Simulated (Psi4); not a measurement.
**SbH2I (SMILES [H][Sb]([H])[I]) at CCSD/def2-SVP (core potential)**

Aim: the vertical singlet–triplet gap of SbH2I at CCSD/def2-SVP (core potential), from 2 runs. 

Program for the calculation: Psi4 1.11.

1 further run of the same task is left out (set aside as unsound or not needed).

## Step 1: The system as given

The species is SbH2I (4 atoms), meant as a singlet with charge 0. SMILES: `[H][Sb]([H])[I]`. Geometry: a GFN2-xTB relaxation, a rough one for these elements and not checked as a minimum.

Bond lengths: Sb1–I4 2.695 Å, Sb1–H2 1.703 Å, Sb1–H3 1.702 Å. Angles: H2–Sb1–I4 90.5°, H3–Sb1–I4 90.6°, H2–Sb1–H3 88.0°.

## Step 2: A single-point energy at CCSD/def2-SVP (core potential)

Input file input.inp:

```
memory 1.6 GB

molecule {
  0 1
  Sb     0.19486856     0.36078651     1.65976535
  H      2.79794740     0.31501734    -0.23139696
  H     -1.02969287     2.61980292    -0.27618347
  I     -1.96312309    -3.29560677    -1.15218492
  units bohr
  symmetry c1
}

set {
  puream          true
  e_convergence   1e-09
  d_convergence   1e-08
  scf_type        pk
  num_frozen_docc 8
}

energy('ccsd/def2-SVP')
```

Command:

```bash
$ psi4 input.inp input.out -n 1
```

input.out:

```text
[...]
    !!!  WARNING: ECP capability is in beta. Please check occupations closely.  !!!
[...]
  Running in c1 symmetry.
[...]
  Nuclear repulsion =  135.698030097155169
[...]
  Multiplicity = 1
[...]
  Nalpha       = 25
  Nbeta        = 25
[...]
    Number of basis functions: 62
[...]
   @RHF iter   1:  -536.96580633707083   -5.40736e+00   6.81560e-03 DIIS/ADIIS
[...]
   @RHF iter  12:  -537.08870952459665   -3.52429e-12   4.81234e-09 DIIS
[...]
    Orbital Energies [Eh]
    ---------------------
    Doubly Occupied:
       1A     -7.723133     2A     -6.559333     3A     -5.578423
       4A     -5.568128     5A     -5.567757     6A     -4.631882
       7A     -4.627724     8A     -4.622935     9A     -2.273314
      10A     -2.269217    11A     -2.268844    12A     -2.258360
      13A     -2.258355    14A     -1.662956    15A     -1.660524
      16A     -1.655219    17A     -1.654171    18A     -1.649273
      19A     -0.894674    20A     -0.739294    21A     -0.486380
      22A     -0.447840    23A     -0.396657    24A     -0.363963
      25A     -0.346466
[...]
  @RHF Final Energy:  -537.08870952459665
   => Energetics <=
    Nuclear Repulsion Energy =            135.6980300971551685
    One-Electron Energy =               -1209.2438375797673871
    Two-Electron Energy =                 536.4570979580155381
    Total Energy =                       -537.0887095245966520
[...]
 Multipole Moments:
 ------------------------------------------------------------------------------------
     Multipole            Electronic (a.u.)      Nuclear  (a.u.)        Total (a.u.)
 ------------------------------------------------------------------------------------
 L = 1.  Multiply by 2.5417464519 to convert [e a0] to [Debye]
 Dipole X            :         -1.5430489            1.9610286            0.4179797
 Dipole Y            :         -2.5155712            3.2249229            0.7093516
 Dipole Z            :          2.5052836           -1.9338011            0.5714825
 Magnitude           :                                                    1.0022370
[...]
      * MP2 total energy                      = -537.328325400574613
[...]
      * CCSD total energy                     = -537.355372650300524
[...]
```

Wall time 6.3 s (1 thread of Intel Xeon 6975P-C (Granite Rapids), shared host); peak memory 0.28 GiB.

## Step 3: The triplet at the same level

Input file h2isb.py:

```python
import psi4

psi4.set_memory('1600 MB')
psi4.set_num_threads(1)
psi4.set_output_file('psi4.out', False)

m = psi4.geometry("""
0 3
Sb     0.19486856     0.36078651     1.65976535
H      2.79794740     0.31501734    -0.23139696
H     -1.02969287     2.61980292    -0.27618347
I     -1.96312309    -3.29560677    -1.15218492
units bohr
symmetry c1
no_reorient
no_com
""")

psi4.set_options({
    'reference': 'uhf',
    'puream': True,
    'e_convergence': 1e-09,
    'd_convergence': 1e-08,
    'scf_type': 'pk',
    'num_frozen_docc': 8,
    'maxiter': 200,
})

e, wfn = psi4.energy('ccsd/def2-SVP', molecule=m, return_wfn=True)
print(f'total energy {e:.8f} hartree = {e * 27.211386:.5f} eV')
```

Command:

```bash
$ python h2isb.py
```

psi4.out:

```text
[...]
    !!!  WARNING: ECP capability is in beta. Please check occupations closely.  !!!
[...]
  Running in c1 symmetry.
[...]
  Nuclear repulsion =  135.698030097155169
[...]
  Multiplicity = 3
[...]
  Nalpha       = 26
  Nbeta        = 24
[...]
    Number of basis functions: 62
[...]
   @UHF iter   1:  -536.81456868859505   -5.26528e+00   7.13573e-03 ADIIS/DIIS
[...]
   @UHF iter  25:  -536.96237503063526   -7.50333e-12   9.35809e-09 DIIS
[...]
   @S^2 Observed:                2.015725312E+00
[...]
    Orbital Energies [Eh]
    ---------------------
    Alpha Occupied:
       1A     -7.759016     2A     -6.538272     3A     -5.619083
       4A     -5.602671     5A     -5.598802     6A     -4.611391
       7A     -4.604951     8A     -4.602685     9A     -2.310212
      10A     -2.307532    11A     -2.303591    12A     -2.290720
      13A     -2.290664    14A     -1.640673    15A     -1.638463
      16A     -1.634693    17A     -1.633549    18A     -1.629755
      19A     -0.948134    20A     -0.762693    21A     -0.495359
      22A     -0.480265    23A     -0.443870    24A     -0.397441
      25A     -0.395092    26A     -0.219276
    Alpha Virtual:
[...]
  @UHF Final Energy:  -536.96237503063526
   => Energetics <=
    Nuclear Repulsion Energy =            135.6980300971551685
    One-Electron Energy =               -1208.8920535169831965
    Two-Electron Energy =                 536.2316483891927419
    Total Energy =                       -536.9623750306352576
  UHF NO Occupations:
  HONO-2 :   24  A 1.9967910
  HONO-1 :   25  A 1.0000000
[...]
 Multipole Moments:
 ------------------------------------------------------------------------------------
     Multipole            Electronic (a.u.)      Nuclear  (a.u.)        Total (a.u.)
 ------------------------------------------------------------------------------------
 L = 1.  Multiply by 2.5417464519 to convert [e a0] to [Debye]
 Dipole X            :         42.8211395          -42.8278458           -0.0067063
 Dipole Y            :         71.1492686          -71.1572593           -0.0079907
 Dipole Z            :         -8.7655395            8.8623996            0.0968602
 Magnitude           :                                                    0.0974203
[...]
      * MP2 total energy                      = -537.193734914612264
[...]
      * CCSD total energy                     = -537.222574571814107
```

Standard output:

```text
Memory set to   1.490 GiB by Python driver.
  Threads set to 1 by Python driver.
total energy -537.22257457 hartree = -14618.57084 eV
```

It took 19 s on 1 thread of Intel Xeon 6975P-C (Granite Rapids), shared host; peak memory 0.31 GiB.

## Step 4: Results

Level: CCSD/def2-SVP (core potential), 8 core orbitals frozen.

| quantity | value |
| --- | --- |
| singlet: total energy | -537.35537 Eh |
| singlet: HOMO energy (Hartree–Fock orbitals) | -9.43 eV |
| singlet: LUMO energy (Hartree–Fock orbitals) | 1.06 eV |
| singlet: HOMO–LUMO gap (Hartree–Fock orbitals) | 10.49 eV |
| singlet: correlation energy (8 core orbitals frozen) | -266.7 mEh |
| singlet: T1 diagnostic | 0.008 |
| triplet: total energy | -537.22257 Eh |
| triplet: HOMO energy (Hartree–Fock orbitals) (highest over α and β) | -5.97 eV |
| triplet: LUMO energy (Hartree–Fock orbitals) (lowest over α and β) | -2.20 eV |
| triplet: correlation energy (8 core orbitals frozen) | -260.2 mEh |
| triplet: ⟨S²⟩ of the reference determinant | 2.016 |
| triplet: T1 diagnostic | 0.024 |
| vertical energy of the triplet above the singlet | 3.614 eV |

**Reading.** At this shape the triplet lies 3.61 eV (349 kJ/mol) above the singlet.
